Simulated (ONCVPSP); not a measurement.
# Pseudopotential generation for Te: ONCV, PBE

Task: generate the file, and judge it by its errors in other configurations, its logarithmic derivatives, its ghosts and its cutoff.

The numbers are computed with ONCVPSP 4.0.1 (PBE, scalar-relativistic, spin-unpolarised reference atom).

## Step 1: The atom and the settings

The settings as typed:

```json
{
  "element": "tellurium (Te, Z = 52)",
  "type": "optimised norm-conserving Vanderbilt (ONCV)",
  "frozen core": "[Ar] 3d10",
  "valence charge": "24",
  "reference configuration": "4s2 4p6 4d10 5s2 5p4",
  "partial waves": "4s+5s: rc 1.05 bohr, ncon 3, nbas 7, qcut 12.1 1/bohr, 2 projectors; 4p+5p: rc 1.60 bohr, ncon 5, nbas 9, qcut 9.5 1/bohr, 2 projectors; 4d: rc 1.12 bohr, ncon 4, nbas 9, qcut 9.3 1/bohr, 2 projectors, debl 2.1 Ha",
  "local potential": "polynomial inside 0.85 bohr (lpopt 5, dvloc0 2 Ha)",
  "core correction": "Teter function, fcfact 3, rcfact 1.75"
}
```

The outer shells as boxes (Hund's rule for the drawing; the calculation is spin-unpolarised):

```
[Ar] core
3d [↑↓][↑↓][↑↓][↑↓][↑↓]
4s [↑↓]
4p [↑↓][↑↓][↑↓]
4d [↑↓][↑↓][↑↓][↑↓][↑↓]
5s [↑↓]
5p [↑↓][↑ ][↑ ]
```

The nodes and maxima of the atom's own shells, from an earlier all-electron run, set the scale for the radii.

All-electron outer shells of the reference configuration (PBE, scalar-relativistic, ld1.x):

```
shell  level (eV)  outermost node (bohr)  outermost maximum (bohr)
   3p     -803.91                   0.13                      0.29
   3d     -560.05                      –                      0.24
   4s     -164.39                   0.38                      0.70
   4p     -114.41                   0.38                      0.74
   4d      -41.65                   0.36                      0.81
   5s      -15.11                   0.91                      1.80
   5p       -5.95                   1.00                      2.17
```

## Step 2: Generation

The input, Te.dat:

```
# ATOM AND REFERENCE CONFIGURATION
# atsym  z   nc   nv     iexc    psfile
  Te 52.00    6    5        4      upf
#
#   n    l    f
    1    0    2.00
    2    0    2.00
    2    1    6.00
    3    0    2.00
    3    1    6.00
    3    2   10.00
    4    0    2.00
    4    1    6.00
    4    2   10.00
    5    0    2.00
    5    1    4.00
#
# PSEUDOPOTENTIAL AND OPTIMIZATION
# lmax
    2
#
#   l,   rc,      ep,       ncon, nbas, qcut
    0    1.05    0.00    3    7   12.10
    1    1.60    0.00    5    9    9.50
    2    1.12    0.00    4    9    9.30
#
# LOCAL POTENTIAL
# lloc, lpopt,  rc(5),   dvloc0
    4    5    0.85    2.00
#
# VANDERBILT-KLEINMAN-BYLANDER PROJECTORs
# l, nproj, debl
    0    2    2.30
    1    2    3.90
    2    2    2.10
#
# MODEL CORE CHARGE
# icmod, fcfact, rcfact
    3    3.00    1.75
#
# LOG DERIVATIVE ANALYSIS
# epsh1, epsh2, depsh
   -8.00    5.00    0.04
#
# OUTPUT GRID
# rlmax, drl
    6.00    0.01
#
# TEST CONFIGURATIONS
# ncnf
    4
# nvcnf
#   n    l    f
    5
    4    0    2.00
    4    1    6.00
    4    2   10.00
    5    0    2.00
    5    1    3.00
#
    5
    4    0    2.00
    4    1    6.00
    4    2   10.00
    5    0    2.00
    5    1    2.00
#
    5
    4    0    2.00
    4    1    6.00
    4    2   10.00
    5    0    2.00
    5    1    1.00
#
    5
    4    0    2.00
    4    1    6.00
    4    2    9.00
    5    0    2.00
    5    1    5.00
#
```

The run is started by

```
$ oncvpsp.x < Te.dat > Te.out
```

Output in Te.out (without the consistency checks and plot data):

```text
ONCVPSP  (Optimized Norm-Conservinng Vanderbilt PSeudopotential)
scalar-relativistic version 4.0.1

#   n    l    f        energy (Ha)
    1    0    2.00    -1.1623554E+03
    2    0    2.00    -1.7824669E+02
    2    1    6.00    -1.6000618E+02
    3    0    2.00    -3.5471808E+01
    3    1    6.00    -2.9543182E+01
    3    2   10.00    -2.0581524E+01
    4    0    2.00    -6.0411404E+00
    4    1    6.00    -4.2044566E+00
    4    2   10.00    -1.5307180E+00
    5    0    2.00    -5.5523108E-01
    5    1    4.00    -2.1877984E-01

Reference configufation results
  iterations    25
  all-electron total energy (Ha)   -6.79448158D+03

Begin loop to  construct optimized pseudo wave functions
and semi-local pseudopoentials for all angular momenta

Calculating optimized projector #   1

 for l=   0

    Fraction of norm inside rc  0.870451
    Optimizing pswf for qcut=  12.12 a_B^-1,  ecut=  73.39 Ha
    Residual kinetic energy error=  2.44D-06 Ha

    Energy error per electron        Cutoff
         Ha          eV             Ha
         0.01000     0.27211       44.59
         0.00100     0.02721       54.40
         0.00010     0.00272       62.22
         0.00001     0.00027       68.49

Calculating optimized projector #   2

 for l=   0

    Fraction of norm inside rc  0.056349
    Optimizing pswf for qcut=  12.12 a_B^-1,  ecut=  73.39 Ha
    Residual kinetic energy error=  1.13D-06 Ha

    Energy error per electron        Cutoff
         Ha          eV             Ha
         0.01000     0.27211       39.00
         0.00100     0.02721       50.61
         0.00010     0.00272       60.08
         0.00001     0.00027       66.97

Calculating optimized projector #   1

 for l=   1

    Fraction of norm inside rc  0.986195
    Optimizing pswf for qcut=   9.51 a_B^-1,  ecut=  45.24 Ha
    Residual kinetic energy error=  6.16D-08 Ha

    Energy error per electron        Cutoff
         Ha          eV             Ha
         0.01000     0.27211       22.70
         0.00100     0.02721       28.36
         0.00010     0.00272       33.10
         0.00001     0.00027       37.06

Calculating optimized projector #   2

 for l=   1

    Fraction of norm inside rc  0.112619
    Optimizing pswf for qcut=   9.51 a_B^-1,  ecut=  45.24 Ha
    Residual kinetic energy error=  3.03D-07 Ha

    Energy error per electron        Cutoff
         Ha          eV             Ha
         0.01000     0.27211       17.84
         0.00100     0.02721       23.67
         0.00010     0.00272       28.45
         0.00001     0.00027       32.27

   Wellstate for l =  2  n =  5
     eigenvalue =   0.5693
     asymptotic potential =   1.0693
     half-point radius =  3.2826

Calculating optimized projector #   1

 for l=   2

    Fraction of norm inside rc  0.703499
    Optimizing pswf for qcut=   9.30 a_B^-1,  ecut=  43.23 Ha
    Residual kinetic energy error=  1.74D-03 Ha

    Energy error per electron        Cutoff
         Ha          eV             Ha
         0.01000     0.27211       36.65
         0.00100     0.02721       48.38
         0.00010     0.00272      215.31
         0.00001     0.00027      253.46

Calculating optimized projector #   2

 for l=   2

    Fraction of norm inside rc  0.062751
    Optimizing pswf for qcut=   9.30 a_B^-1,  ecut=  43.23 Ha
    Residual kinetic energy error=  4.62D-04 Ha

    Energy error per electron        Cutoff
         Ha          eV             Ha
         0.01000     0.27211       31.36
         0.00100     0.02721       40.39
         0.00010     0.00272       55.40
         0.00001     0.00027      118.65

Construct Vanderbilt / Kleinmman-Bylander projectors

B matrix Hermiticity error, ll=   0
   1   2    1.3261E-03

  Orthonormal projector coefficients  2.7240E+01  2.3925E+00

B matrix Hermiticity error, ll=   1
   1   2    6.3092E-04

  Orthonormal projector coefficients  1.2101E+01  1.7090E+00

B matrix Hermiticity error, ll=   2
   1   2    3.4626E-04

  Orthonormal projector coefficients  2.3971E+01  4.5695E+00

Model core correction analysis
  based on d2Exc/dn_idn_j

d2excae - all-electron derivatives

   -3.656956D-02   -3.356146D-02   -2.640130D-02   -3.000469D-03
   -1.698631D-03
   -3.356156D-02   -3.187116D-02   -2.640960D-02   -3.424943D-03
   -1.752633D-03
   -2.640147D-02   -2.640968D-02   -2.490456D-02   -6.359856D-03
   -3.047846D-03
   -3.000421D-03   -3.424830D-03   -6.359593D-03   -2.459496D-02
   -1.975620D-02
   -1.698642D-03   -1.752616D-03   -3.047756D-03   -1.975592D-02
   -2.089406D-02

d2excps - pseudofunction derivatives with no core correction

   -4.052186D-02   -3.712513D-02   -2.915801D-02   -3.544611D-03
   -1.974649D-03
   -3.712523D-02   -3.551840D-02   -2.817644D-02   -4.126361D-03
   -2.162310D-03
   -2.915825D-02   -2.817653D-02   -2.669737D-02   -6.644290D-03
   -3.162218D-03
   -3.544593D-03   -4.126285D-03   -6.644031D-03   -2.466463D-02
   -1.980525D-02
   -1.974672D-03   -2.162316D-03   -3.162129D-03   -1.980497D-02
   -2.093014D-02

rms 2nd derivative error    1.802695E-03

rmatch, rhocmatch    0.5052   54.3836

Teter function model core charge with specified parameters

d2excps - pseudofunction derivatives with core correction

   -3.116840D-02   -2.860155D-02   -2.406244D-02   -2.620571D-03
   -1.374274D-03
   -2.860161D-02   -2.708782D-02   -2.365994D-02   -3.242982D-03
   -1.533351D-03
   -2.406248D-02   -2.365992D-02   -2.376929D-02   -6.178153D-03
   -2.868917D-03
   -2.620502D-03   -3.242861D-03   -6.177887D-03   -2.453689D-02
   -1.972828D-02
   -1.374265D-03   -1.533323D-03   -2.868824D-03   -1.972800D-02
   -2.087589D-02

rms 2nd derivative error    2.275111E-03

Pseudoatom total energy -269.180606

Diagnostic tests using Vanderbilt-Kleinman-Bylander pseudopotentials
  1 or more projectors used as specified by nproj input data

   l    rcore       rmatch      e in        delta e   norm test  slope test

   0   1.0545065   1.0865236  -6.0411404  -0.0000031   1.0003134   1.0003292
   0   1.0545065   1.0865236  -0.5552311   0.0000392   1.0001445   1.0001220

   1   1.6029055   1.6515731  -4.2044566   0.0000076   1.0002772   1.0002551
   1   1.6029055   1.6515731  -0.2187798   0.0000066   1.0000424   1.0000288

   2   1.1262299   1.1604247  -1.5307180   0.0000503   1.0002118   1.0002934
   2   1.1262299   1.1604247   0.5692820   0.0001642   1.0004446   1.0004446

 Testing for bound ghosts
   n   l    E NL Schr. Eq   E Basis Diag.   E Cutoff

   1   0       -6.041144       -6.041149    170.45
   2   0       -0.555192       -0.387436    170.45

   2   1       -4.204449       -4.204448    155.11
   3   1       -0.218773       -0.183574    155.11

   3   2       -1.530668       -1.529632    349.61

 Testing for highly-localized positive-energy ghosts
       l    <radius>/rc     E Basis Diag.   E Cutoff

       0        0.543076       12.715320    170.45  WARNING - GHOST(+)

Test configuration 0

   n   l     f        eae           eps        diff
   1   0  2.0000-1162.35542702
   2   0  2.0000 -178.24669001
   2   1  6.0000 -160.00617970
   3   0  2.0000  -35.47180848
   3   1  6.0000  -29.54318162
   3   2 10.0000  -20.58152409
   4   0  2.0000   -6.04114043   -6.04114353   -3.11D-06
   4   1  6.0000   -4.20445660   -4.20444902    7.57D-06
   4   2 10.0000   -1.53071796   -1.53066765    5.03D-05
   5   0  2.0000   -0.55523108   -0.55519193    3.92D-05
   5   1  4.0000   -0.21877984   -0.21877320    6.64D-06

    Total energies and differences
      AE_ref= -6.79448158D+03  AE_tst= -6.79448158D+03  dif=  0.00D+00
      PS_ref= -2.69180606D+02  PS_tst= -2.69180606D+02  dif= -9.66D-13
      PSP excitation error=  9.66D-13

Test configuration 1

   n   l     f        eae           eps        diff
   1   0  2.0000-1162.69189848
   2   0  2.0000 -178.58157394
   2   1  6.0000 -160.34125294
   3   0  2.0000  -35.80595409
   3   1  6.0000  -29.87734254
   3   2 10.0000  -20.91568308
   4   0  2.0000   -6.37386034   -6.37399672   -1.36D-04
   4   1  6.0000   -4.53702394   -4.53719643   -1.72D-04
   4   2 10.0000   -1.86233163   -1.86227271    5.89D-05
   5   0  2.0000   -0.86152193   -0.86148224    3.97D-05
   5   1  3.0000   -0.50283714   -0.50283649    6.49D-07

    Total energies and differences
      AE_ref= -6.79448158D+03  AE_tst= -6.79412405D+03  dif=  3.58D-01
      PS_ref= -2.69180606D+02  PS_tst= -2.68822987D+02  dif=  3.58D-01
      PSP excitation error= -8.79D-05

Test configuration 2

   n   l     f        eae           eps        diff
   1   0  2.0000-1163.08063762
   2   0  2.0000 -178.96723614
   2   1  6.0000 -160.72726474
   3   0  2.0000  -36.19016583
   3   1  6.0000  -30.26158127
   3   2 10.0000  -21.29992836
   4   0  2.0000   -6.75512185   -6.75550964   -3.88D-04
   4   1  6.0000   -4.91791573   -4.91843137   -5.16D-04
   4   2 10.0000   -2.24124864   -2.24118365    6.50D-05
   5   0  2.0000   -1.20225398   -1.20223106    2.29D-05
   5   1  2.0000   -0.81967105   -0.81970008   -2.90D-05

    Total energies and differences
      AE_ref= -6.79448158D+03  AE_tst= -6.79346532D+03  dif=  1.02D+00
      PS_ref= -2.69180606D+02  PS_tst= -2.68164070D+02  dif=  1.02D+00
      PSP excitation error= -2.72D-04

Test configuration 3

   n   l     f        eae           eps        diff
   1   0  2.0000-1163.51337061
   2   0  2.0000 -179.39520717
   2   1  6.0000 -161.15576470
   3   0  2.0000  -36.61586663
   3   1  6.0000  -30.68732196
   3   2 10.0000  -21.72568818
   4   0  2.0000   -7.17609758   -7.17688483   -7.87D-04
   4   1  6.0000   -5.33824560   -5.33930372   -1.06D-03
   4   2 10.0000   -2.65840698   -2.65835537    5.16D-05
   5   0  2.0000   -1.56894548   -1.56897410   -2.86D-05
   5   1  1.0000   -1.16154976   -1.16165305   -1.03D-04

    Total energies and differences
      AE_ref= -6.79448158D+03  AE_tst= -6.79247682D+03  dif=  2.00D+00
      PS_ref= -2.69180606D+02  PS_tst= -2.67175253D+02  dif=  2.01D+00
      PSP excitation error= -5.95D-04

Test configuration 4

   n   l     f        eae           eps        diff
   1   0  2.0000-1162.67601636
   2   0  2.0000 -178.58670707
   2   1  6.0000 -160.34524593
   3   0  2.0000  -35.79514816
   3   1  6.0000  -29.86657085
   3   2 10.0000  -20.90825384
   4   0  2.0000   -6.31163346   -6.31000674    1.63D-03
   4   1  6.0000   -4.46274959   -4.46269904    5.06D-05
   4   2  9.0000   -1.75855568   -1.75744090    1.11D-03
   5   0  2.0000   -0.62288687   -0.62273902    1.48D-04
   5   1  5.0000   -0.25778353   -0.25775733    2.62D-05

    Total energies and differences
      AE_ref= -6.79448158D+03  AE_tst= -6.79307570D+03  dif=  1.41D+00
      PS_ref= -2.69180606D+02  PS_tst= -2.67774808D+02  dif=  1.41D+00
      PSP excitation error=  7.63D-05
```

It took 5.2 s on 1 thread of Intel Xeon Platinum 8375C at 2.90GHz, shared host.

Partial waves on a coarse radial grid (AE all-electron, PS pseudo):

```tsv
r (bohr)	4d AE	4d PS	4s AE	4s PS
0.080	-0.2492	0.0057	0.5030	0.0164
0.160	-0.5705	0.0424	-0.2625	0.0816
0.240	-0.5251	0.1292	-0.7643	0.2243
0.320	-0.2150	0.2713	-0.4700	0.4435
0.400	0.1750	0.4582	0.1501	0.7072
0.480	0.5297	0.6631	0.7280	0.9665
0.560	0.8016	0.8530	1.1194	1.1730
0.640	0.9809	1.0031	1.3110	1.2933
0.720	1.0783	1.0999	1.3459	1.3188
0.800	1.1107	1.1351	1.2769	1.2610
0.880	1.0963	1.1137	1.1505	1.1450
0.960	1.0507	1.0568	1.0000	0.9989
1.040	0.9859	0.9864	0.8467	0.8464
1.120	0.9108	0.9106	0.7031	0.7029
1.200	0.8315	0.8313	0.5751	0.5749
1.280	0.7523	0.7521	0.4649	0.4648
1.360	0.6758	0.6757	0.3724	0.3722
1.440	0.6038	0.6037	0.2960	0.2959
1.520	0.5371	0.5370	0.2338	0.2338
1.600	0.4761	0.4761	0.1839	0.1838
1.680	0.4209	0.4208	0.1439	0.1439
1.760	0.3712	0.3711	0.1123	0.1122
1.840	0.3268	0.3267	0.0873	0.0873
1.920	0.2872	0.2871	0.0678	0.0677
2.000	0.2520	0.2520	0.0524	0.0524
2.080	0.2209	0.2209	0.0405	0.0405
```

Densities times 4π (e/bohr³); a dash where the program caps the true core:

```tsv
r (bohr)	pseudo valence	true core	model core
0.080	1.747	–	159
0.240	16.67	–	129
0.400	41.98	223.1	84.28
0.560	56.13	25.03	43.42
0.720	47.7	2.403	17
0.880	29.27	0.2228	4.717
1.040	15.09	0.02085	0.7922
1.200	7.663	0.002006	0.04812
1.360	4.139	0.0001988	0.0007491
1.520	2.497	2.021e-05	0.003005
1.680	1.681	2.144e-06	0.0003217
1.840	1.221	2e-07	7.666e-05
2.000	0.9259	0	0.000125
```

## Step 3: Transferability, from the output's test configurations

The tests as a table, with energies relative to 4s2 4p6 4d10 5s2 5p4.

| valence configuration | charge | ΔE all-electron (eV) | error AE − PS (meV) |
| --- | --- | --- | --- |
| 4s2 4p6 4d10 5s2 5p3 | +1 | 9.729 | -2.4 |
| 4s2 4p6 4d10 5s2 5p2 | +2 | 27.654 | -7.4 |
| 4s2 4p6 4d10 5s2 5p1 | +3 | 54.552 | -16 |
| 4s2 4p6 4d9 5s2 5p5 | 0 | 38.256 | +2.1 |

## Step 4: Logarithmic derivatives

Taken from the files of the generation run. The phase is arctan(r·R′/R) of the radial function R, unwrapped, with energies in Ha. A pole is an energy at which the radial function vanishes at the test radius. The pseudo phase is shifted by a multiple of π to meet the all-electron one at the reference energy. Levels narrower than the energy grid can be missing from the poles. The last column is the largest difference on the grid between −0.5 and +0.5 Ha.

| channel | radius (bohr) | reference (Ha) | poles AE | poles PS | window around the reference with phases within 0.05 rad (Ha) | largest difference near zero (rad) |
| --- | --- | --- | --- | --- | --- | --- |
| s | 1.07 | -0.56 | -3.78 | -3.78 | the whole range | 0.000 |
| p | 1.62 | -0.22 | -4.04 | -4.04 | the whole range | 0.000 |
| d | 1.14 | -1.53 | 1.11 | 1.11 | the whole range | 0.000 |

Phases (rad) along the scan:

```tsv
E (Ha)	p AE	p PS	s AE	s PS
-7.96	1.359	1.359	-0.174	-0.175
-7.24	1.340	1.340	-0.802	-0.802
-6.52	1.314	1.314	-1.154	-1.154
-5.80	1.270	1.270	-1.339	-1.339
-5.08	1.163	1.163	-1.450	-1.450
-4.36	-0.806	-0.806	-1.525	-1.525
-3.64	-1.727	-1.727	-1.581	-1.581
-2.92	-1.842	-1.842	-1.627	-1.627
-2.20	-1.938	-1.938	-1.667	-1.667
-1.48	-2.076	-2.076	-1.704	-1.704
-0.76	-2.341	-2.341	-1.742	-1.742
-0.04	-2.960	-2.960	-1.782	-1.782
0.68	-3.817	-3.817	-1.826	-1.826
1.40	-4.253	-4.254	-1.878	-1.878
2.12	-4.446	-4.446	-1.943	-1.943
2.84	-4.550	-4.551	-2.029	-2.029
3.56	-4.617	-4.618	-2.149	-2.151
4.28	-4.666	-4.668	-2.331	-2.336
5.00	-4.706	-4.708	-2.616	-2.628
```

## Step 5: Plane-wave cutoff and ghosts

From the same output: the cutoffs (Ha) at which the residual kinetic energy of the hardest occupied pseudo-wave falls to 1 and 0.1 mHa per electron are 54 Ha and 215 Ha.

The program's own ghost test: no bound ghost flagged; GHOST(+) flagged for s at 346.0 eV.

Cutoff (Ha) at which the first wave of each channel reaches a given error (Ha per electron):

```tsv
error	s	p	d
1.0e-02	44.6	22.7	36.6
3.2e-03	49.8	25.6	40.8
1.0e-03	54.4	28.4	48.4
3.2e-04	58.5	30.8	106.3
1.0e-04	62.2	33.1	215.3
3.2e-05	65.4	35.2	238.4
1.0e-05	68.5	37.1	253.5
```

## Step 6: What came out

| quantity | value |
| --- | --- |
| cutoffs for 1 and 0.1 mHa per electron, occupied waves | 54 Ha and 215 Ha |
| bound ghosts | none found |
| GHOST(+) flags | s at 346 eV |
| largest test error (AE − PS) | -16 meV, for 4s2 4p6 4d10 5s2 5p1 |
| largest phase difference near zero energy, channels read | 0.000 rad |
| rms error of d²Exc/dn², without and with the model core | 1.80 and 2.28 mHa |

The worst unpolarised test, 4s2 4p6 4d10 5s2 5p1, is off by 16 meV on 54.6 eV; by total energies transferability rates as good. By its cutoff, 54 Ha for the looser tolerance, it is hard. The tighter tolerance needs 215 Ha, and converged work needs a cutoff nearer that. It is free of bound ghosts as far as tested. Near zero energy the phases of the channels with partial waves agree within 0.001 rad. The program also flags highly localised states, GHOST(+) (s). All of this concerns the isolated atom, not yet a solid.
